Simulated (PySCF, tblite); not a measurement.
# C6H18BN3: changes of charge, part 2 of 3

tblite 0.8.0 and PySCF 2.14.0. Atoms count from 0. The steps go on from the part before.

### Step 5. Single point (C6H18BN3): wB97X-D3(BJ)/ma-def2-SVP

Geometry: PBE0-D3(BJ)/def2-SVP.

The job: settings as JSON, then the geometry in Å.

```
{"job": {"kind": "sp", "xc": "wB97X", "basis": "ma-def2-SVP", "d3": "d3bj", "grid": 2}, "charge": 0, "multiplicity": 1}
C      2.490857     0.153114     0.409594
N      1.347644    -0.461793    -0.205874
C      1.669712    -1.581184    -1.046897
B     -0.000607     0.001536     0.001485
N     -0.257266     1.404660     0.204425
C      0.513172     2.441221    -0.424996
C     -1.310961     1.894165     1.049842
N     -1.092675    -0.938099     0.004328
C     -0.968945    -2.283307     0.493581
C     -2.406454    -0.611351    -0.477208
H      3.188534     0.599238    -0.327750
H      3.074748    -0.584357     0.994639
H      2.171826     0.945731     1.098962
H      0.766421    -1.952170    -1.548544
H      2.395541    -1.294751    -1.833085
H      2.122473    -2.424301    -0.486859
H      1.243651     2.004490    -1.118496
H     -0.136059     3.122924    -1.008923
H      1.064026     3.070975     0.302537
H     -0.914973     2.579882     1.824464
H     -2.085073     2.458093     0.491028
H     -1.804164     1.060179     1.566071
H     -1.127395    -3.045307    -0.296143
H     -1.712429    -2.489209     1.288549
H      0.028570    -2.441591     0.923851
H     -2.731077    -1.320296    -1.263953
H     -3.177821    -0.643470     0.318730
H     -2.411700     0.395327    -0.915165
```

Output:

```text
coarse grid: 21952 points
cycle   1  E = -428.5120122054  dE =  1.443e+00  |g| = 3.809e-01  |ddm| = 5.871e+00
cycle   2  E = -428.5403731844  dE = -2.836e-02  |g| = 2.614e-01  |ddm| = 9.051e-01
cycle   3  E = -428.5541678265  dE = -1.379e-02  |g| = 5.995e-02  |ddm| = 4.383e-01
cycle   4  E = -428.5550932802  dE = -9.255e-04  |g| = 7.954e-03  |ddm| = 1.196e-01
cycle   5  E = -428.5551093511  dE = -1.607e-05  |g| = 2.734e-03  |ddm| = 1.773e-02
cycle   6  E = -428.5551116412  dE = -2.290e-06  |g| = 4.598e-04  |ddm| = 8.550e-03
final grid: 208128 points
cycle   7  E = -428.5890802978  dE = -3.533e-05  |g| = 2.964e-03  |ddm| = 7.034e-02
cycle   8  E = -428.5890820450  dE = -1.747e-06  |g| = 1.918e-03  |ddm| = 1.390e-02
cycle   9  E = -428.5890829411  dE = -8.961e-07  |g| = 3.020e-04  |ddm| = 3.019e-03
cycle  10  E = -428.5890829674  dE = -2.633e-08  |g| = 1.654e-04  |ddm| = 1.509e-03
cycle  11  E = -428.5890829737  dE = -6.273e-09  |g| = 2.172e-05  |ddm| = 3.629e-04
converged SCF energy = -428.5890829737
```

Run time: 42 s. Hardware: 1 thread of Intel Xeon Platinum 8488C, shared host; peak memory 1.4 GiB.

### Step 6. Single point (C6H18BN3+ (doublet)): wB97X-D3(BJ)/ma-def2-SVP

Geometry: PBE0-D3(BJ)/def2-SVP, that of another charge or spin state.

The job, as its differences from that of step 5:

```diff
@@ -1,2 +1,2 @@
-{"job": {"kind": "sp", "xc": "wB97X", "basis": "ma-def2-SVP", "d3": "d3bj", "grid": 2}, "charge": 0, "multiplicity": 1}
+{"job": {"kind": "sp", "xc": "wB97X", "basis": "ma-def2-SVP", "d3": "d3bj", "grid": 2}, "charge": 1, "multiplicity": 2}
 C      2.490857     0.153114     0.409594
```

Output:

```text
final grid: 208128 points
cycle   1  E = -428.2577177975  dE = -9.597e-03  |g| = 2.981e-01  |ddm| = 1.002e+00
cycle   2  E = -428.2546427594  dE =  3.075e-03  |g| = 3.175e-01  |ddm| = 7.366e-01
cycle   3  E = -428.2987956094  dE = -4.415e-02  |g| = 2.590e-02  |ddm| = 3.686e-01
cycle   4  E = -428.2992939872  dE = -4.984e-04  |g| = 1.520e-02  |ddm| = 4.526e-02
cycle   5  E = -428.2996045269  dE = -3.105e-04  |g| = 6.813e-03  |ddm| = 4.095e-02
cycle   6  E = -428.2997362198  dE = -1.317e-04  |g| = 4.677e-03  |ddm| = 2.800e-02
cycle   7  E = -428.2998170933  dE = -8.087e-05  |g| = 2.956e-03  |ddm| = 2.645e-02
cycle   8  E = -428.2998640407  dE = -4.695e-05  |g| = 2.018e-03  |ddm| = 2.319e-02
cycle   9  E = -428.2998870715  dE = -2.303e-05  |g| = 9.519e-04  |ddm| = 2.016e-02
cycle  10  E = -428.2998928293  dE = -5.758e-06  |g| = 3.683e-04  |ddm| = 1.241e-02
cycle  11  E = -428.2998933092  dE = -4.799e-07  |g| = 1.193e-04  |ddm| = 3.618e-03
cycle  12  E = -428.2998933331  dE = -2.392e-08  |g| = 5.544e-05  |ddm| = 5.510e-04
cycle  13  E = -428.2998933369  dE = -3.745e-09  |g| = 3.341e-05  |ddm| = 6.489e-04
converged SCF energy = -428.2998933369
```

Wall time 96 s (1 thread of Intel Xeon Platinum 8488C, shared host); peak memory 1.6 GiB.

### Step 7. Geometry optimisation with GFN2-xTB

This step treats C₆H₁₈BN₃+ (doublet), labelled `CN(C)B(N(C)C)[N+](C)C` (the label fixes atoms and charge, not where charge and spin sit).

The job: settings as JSON, then the geometry in Å.

```
{"job": {"kind": "relax", "xc": "GFN2-xTB", "basis": "xTB"}, "charge": 1, "multiplicity": 2}
C      2.507100     0.147000     0.404300
N      1.336900    -0.453100    -0.228900
C      1.687200    -1.588800    -1.043700
B     -0.003100     0.016200    -0.019100
N     -0.260500     1.400800     0.215800
C      0.502200     2.439500    -0.433800
C     -1.310500     1.900000     1.038800
N     -1.081200    -0.929100     0.009400
C     -0.959900    -2.290100     0.492400
C     -2.415800    -0.614000    -0.471900
H      3.181600     0.595300    -0.334600
H      3.066300    -0.591100     0.994500
H      2.160700     0.948100     1.115600
H      0.773800    -1.954100    -1.557400
H      2.388100    -1.277800    -1.832600
H      2.116100    -2.422400    -0.465900
H      1.244900     2.010700    -1.115500
H     -0.139600     3.111500    -1.012400
H      1.061900     3.076800     0.310900
H     -0.905700     2.582700     1.833300
H     -2.092600     2.470600     0.496200
H     -1.807100     1.065100     1.565300
H     -1.116100    -3.030100    -0.274300
H     -1.726400    -2.503700     1.283500
H      0.030200    -2.432800     0.927000
H     -2.751300    -1.323400    -1.255700
H     -3.175500    -0.635800     0.316500
H     -2.413700     0.397200    -0.911100
```

Output:

```text
step      E/eV     max force
  0    -861.59419    1.310
  1    -861.71415    0.361
  2    -861.73238    0.220
  3    -861.74263    0.228
  4    -861.75135    0.151
  5    -861.75633    0.132
  6    -861.75912    0.103
  7    -861.76146    0.084
  8    -861.76348    0.070
  9    -861.76472    0.073
 10    -861.76544    0.057
 11    -861.76594    0.037
 12    -861.76632    0.042
 13    -861.76661    0.035
 14    -861.76691    0.032
 15    -861.76737    0.052
 16    -861.76801    0.057
 17    -861.76864    0.051
 18    -861.76905    0.034
 19    -861.76925    0.024
 20    -861.76938    0.021
 21    -861.76948    0.023
 22    -861.76955    0.020
 23    -861.76962    0.016
 24    -861.76970    0.022
 25    -861.76983    0.030
 26    -861.76999    0.037
 27    -861.77018    0.034
 28    -861.77040    0.040
 29    -861.77066    0.053
 30    -861.77100    0.062
 31    -861.77133    0.053
 32    -861.77158    0.042
 33    -861.77174    0.024
 34    -861.77184    0.024
 35    -861.77192    0.024
 36    -861.77197    0.019
 37    -861.77200    0.010
 38    -861.77202    0.011
 39    -861.77204    0.012
 40    -861.77206    0.012
 41    -861.77208    0.009
```

Relaxation path: (not every step is listed)

```
step  energy from step 0 (eV)  largest force (eV/Å)
   0                   0.0000                1.3096
   1                  -0.1200                0.3609
   2                  -0.1382                0.2197
   3                  -0.1484                0.2278
   4                  -0.1572                0.1515
   5                  -0.1621                0.1324
   6                  -0.1649                0.1034
   7                  -0.1673                0.0840
   8                  -0.1693                0.0704
  10                  -0.1712                0.0566
  12                  -0.1721                0.0416
  14                  -0.1727                0.0325
  16                  -0.1738                0.0574
  18                  -0.1749                0.0344
  20                  -0.1752                0.0208
  22                  -0.1754                0.0195
  24                  -0.1755                0.0216
  26                  -0.1758                0.0373
  28                  -0.1762                0.0396
  30                  -0.1768                0.0618
  32                  -0.1774                0.0425
  34                  -0.1776                0.0239
  36                  -0.1778                0.0191
  37                  -0.1778                0.0103
  38                  -0.1778                0.0112
  39                  -0.1778                0.0122
  40                  -0.1779                0.0121
  41                  -0.1779                0.0089
```

Close pairs (by a distance rule), those that changed most:

```
  bond  before (Å)  after (Å)  change (Å)
C0–H12       1.126      1.085      -0.041
C5–H18       1.129      1.094      -0.034
C6–H19       1.123      1.094      -0.029
C8–H23       1.122      1.094      -0.028
C2–H13       1.110      1.085      -0.025
 C0–N1       1.460      1.439      -0.021
C6–H21       1.105      1.085      -0.020
C8–H22       1.077      1.094      +0.018
```

The final coordinates are the input of the step that follows.

### Step 8. Infrared spectrum with GFN2-xTB

The job: settings as JSON, then the geometry in Å.

```
{"job": {"kind": "ir", "xc": "GFN2-xTB", "basis": "xTB"}, "charge": 1, "multiplicity": 2}
C      2.495139     0.169698     0.376939
N      1.337100    -0.456160    -0.203979
C      1.673491    -1.595638    -1.015475
B     -0.003250     0.003690     0.003554
N     -0.259210     1.398957     0.202187
C      0.526700     2.446210    -0.393997
C     -1.329093     1.907144     1.019130
N     -1.088810    -0.930741     0.009510
C     -0.969838    -2.291410     0.461576
C     -2.418393    -0.611184    -0.438216
H      3.151841     0.590217    -0.391147
H      3.079297    -0.579798     0.919618
H      2.206359     0.951296     1.072132
H      0.799489    -1.974026    -1.535470
H      2.420974    -1.304975    -1.759845
H      2.115848    -2.396791    -0.415427
H      1.249974     2.038810    -1.092777
H     -0.131705     3.131451    -0.936449
H      1.047661     3.038751     0.364502
H     -0.923627     2.607036     1.756284
H     -2.061068     2.461131     0.423031
H     -1.829680     1.102198     1.547256
H     -1.136973    -3.001274    -0.354509
H     -1.733606    -2.491852     1.219113
H      0.006047    -2.470691     0.900651
H     -2.735751    -1.340912    -1.189526
H     -3.141222    -0.663709     0.382009
H     -2.449916     0.377635    -0.884057
```

Output:

```text
mode    cm-1     km/mol
  1      56.0      0.06
  2      56.2      0.05
  3     124.6      0.05
  4     145.0      0.37
  5     146.8      0.07
  6     171.0      4.15
  7     178.0      0.02
  8     215.5      0.59
  9     216.1      0.14
 10     230.3      4.11
 11     231.7      0.09
 12     232.1      0.01
 13     312.1      1.31
 14     312.2      1.37
 15     314.7      3.58
 16     347.6      0.02
 17     349.9      4.76
 18     350.3      3.64
 19     483.8      0.43
 20     484.0      0.68
 21     575.5     46.04
 22     617.9      0.05
 23     930.9     26.86
 24     931.1     25.39
 25    1033.3      2.50
 26    1033.4      3.06
 27    1037.8      0.04
 28    1046.6      0.30
 29    1047.9      6.18
 30    1048.0      6.87
 31    1060.4      0.22
 32    1088.5     11.43
 33    1088.7     13.68
 34    1093.6      8.45
 35    1093.6      9.25
 36    1094.4      0.60
 37    1199.6      1.34
 38    1220.7      0.53
 39    1220.8      0.16
 40    1282.9    249.29
 41    1283.5    243.32
 42    1309.2      0.00
 43    1404.4      6.64
 44    1407.9     22.81
 45    1407.9     21.08
 46    1417.7      0.26
 47    1418.6     18.67
 48    1418.7     19.67
 49    1433.0      3.03
 50    1433.1      3.54
 51    1445.1     27.46
 52    1452.3      1.37
 53    1452.4      1.67
 54    1455.9      0.06
 55    1460.6     25.28
 56    1465.0      3.29
 57    1465.0      3.57
 58    1474.4      0.12
 59    1482.5     76.33
 60    1482.6     71.51
 61    2934.5      5.69
 62    2935.0      8.07
 63    2935.7      7.89
 64    2936.3      6.76
 65    2937.0      5.75
 66    2937.8      4.24
 67    2962.4      2.86
 68    2962.8      0.60
 69    2963.3      1.65
 70    2967.4      0.31
 71    2967.8     25.95
 72    2968.2     27.82
 73    3070.7     11.07
 74    3070.8     12.36
 75    3071.4     14.05
 76    3072.9      0.06
 77    3073.2      3.51
 78    3073.7      2.80
ZPE 646.668  H(298)-E 685.944  G(298)-E 549.099 kJ/mol  S 458.98 J/(mol K)
```

Which atoms move in the most intense modes:

```
cm⁻¹  km/mol                                   atoms
 576    46.0                                 B3 74 %
 931    26.9      B3 23 %, C2 16 %, C0 14 %, C6 11 %
1283   249.3               N7 22 %, N4 19 %, B3 15 %
1284   243.3                        N1 26 %, B3 15 %
1445    27.5                                        
1482    76.3  H17 14 %, H19 13 %, H18 11 %, H20 11 %
1483    71.5            H23 13 %, H25 11 %, H14 10 %
2968    27.8            H14 30 %, H11 19 %, H15 15 %
```

### Step 9. Geometry optimisation at PBE0-D3(BJ)/def2-SVP

This step treats C₆H₁₈BN₃+ (doublet), labelled `CN(C)B(N(C)C)[N+](C)C` (the label fixes atoms and charge, not where charge and spin sit).

The job, as its differences from that of step 8:

```diff
@@ -1,2 +1,2 @@
-{"job": {"kind": "ir", "xc": "GFN2-xTB", "basis": "xTB"}, "charge": 1, "multiplicity": 2}
+{"job": {"xc": "PBE0", "basis": "def2-SVP", "d3": "d3bj", "grid": 1, "kind": "geom"}, "charge": 1, "multiplicity": 2}
 C      2.495139     0.169698     0.376939
```

Output:

```text
step   0  E = -427.58296033  max force = 0.028029
step   1  E = -427.58813545  max force = 0.004189
step   2  E = -427.58870532  max force = 0.003491
step   3  E = -427.58921178  max force = 0.004469
step   4  E = -427.58941137  max force = 0.001841
step   5  E = -427.58946049  max force = 0.000208
step   6  E = -427.58947286  max force = 0.000385
optimisation converged
```

Run time: 7.5 min. Hardware: 1 thread of Intel Xeon Platinum 8488C, shared host; peak memory 1.5 GiB.

Relaxation path:

```
step  energy from step 0 (eV)  largest force component (eV/Å)
   0                   0.0000                          1.4413
   1                  -0.1408                          0.2154
   2                  -0.1563                          0.1795
   3                  -0.1701                          0.2298
   4                  -0.1755                          0.0947
   5                  -0.1769                          0.0107
   6                  -0.1772                          0.0198
```

Distances of close pairs at the start and the end, largest changes first:

```
  bond  before (Å)  after (Å)  change (Å)
 B3–N4       1.432      1.451      +0.018
 B3–N7       1.432      1.449      +0.017
C9–H27       1.085      1.098      +0.013
C6–H21       1.085      1.098      +0.013
C9–H26       1.095      1.107      +0.013
C6–H20       1.095      1.107      +0.013
C8–H24       1.085      1.097      +0.012
C5–H16       1.085      1.097      +0.012
```

The end geometry stands in the next job.

```
                         at the end point                value
  point group (found at 0.08 Å tolerance)                   C2
rotational constants (GHz, main isotopes)  1.332, 1.283, 0.768
                                     ⟨S²⟩                0.767
```

(Continued in part 3 of 3.)
